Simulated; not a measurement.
# LaGeOs: the cost of one run

Computed with an electronic-structure code (reference: DFT r2SCAN, plane waves, PAW, scalar-relativistic, no spin polarisation, unless a step's input says otherwise).

## Step 1: The starting structure

Symmetry: C2/m, No. 12, monoclinic system. Conventional cell: a = 11.315 Å, b = 4.165 Å, c = 7.163 Å, α = 90.00°, β = 127.58°, γ = 90.00°. Os (site symmetry m) is surrounded by 3 Ge at 2.51 to 2.57 Å. La (site symmetry m) is surrounded by 5 Ge at 3.11 to 3.29 Å and 6 Os at 3.24 to 3.58 Å and 1 La at 3.33 Å. Ge (site symmetry m) has 3 Os at 2.51 to 2.57 Å and 1 Ge at 2.85 Å as nearest neighbours.

Structure file:

```
Os La Ge
1.0
     0.00000    4.16472    0.00000
     5.65769   -2.08236    0.00000
    -1.28892    2.08236   -5.67705
Os La Ge
2 2 2
Direct
  0.19929 0.80653 0.40795
  0.80071 0.19347 0.59205
  0.44050 0.65864 0.77764
  0.55950 0.34136 0.22236
  0.15497 0.11527 0.80533
  0.84503 0.88473 0.19467
```

## Step 2: The reference run

Input file input.yaml:

```yaml
crystal:
  lattice:
    - [0.0, 4.164723, 0.0]
    - [5.657687, -2.082362, 0.0]
    - [-1.28892, 2.082362, -5.677049]
  atoms:
    - { symbol: Os, position: [0.19929, 0.80653, 0.40795] }
    - { symbol: Os, position: [0.80071, 0.19347, 0.59205] }
    - { symbol: La, position: [0.4405, 0.65864, 0.77764] }
    - { symbol: La, position: [0.5595, 0.34136, 0.22236] }
    - { symbol: Ge, position: [0.15497, 0.11527, 0.80533] }
    - { symbol: Ge, position: [0.84503, 0.88473, 0.19467] }
  symmetry: { tolerance: 0.0003 }
kpoints:
  mp_grid: { grid: [5, 5, 5], shift: [0, 0, 0] }
magnetization:
  spin_polarized: false
scf:
  occupations: { method: fermi_dirac }
hamiltonian:
  pseudopotentials: { kind: paw }
  xc: r2scan
basis:
  ecutwfc: 500
output:
  forces: true
  stress: true
  eigenvalues: true
```

Launch:

```bash
$ dft run input.yaml --threads 1 --pin off --max-ram 2560MiB --backend cpu --events-out ev --progress --plain --runs-dir out
```

What time and memory should one allow on 1 thread of Intel Xeon 6975P-C (Granite Rapids), shared host?

About 29 s, with a peak of 0.9 GiB.
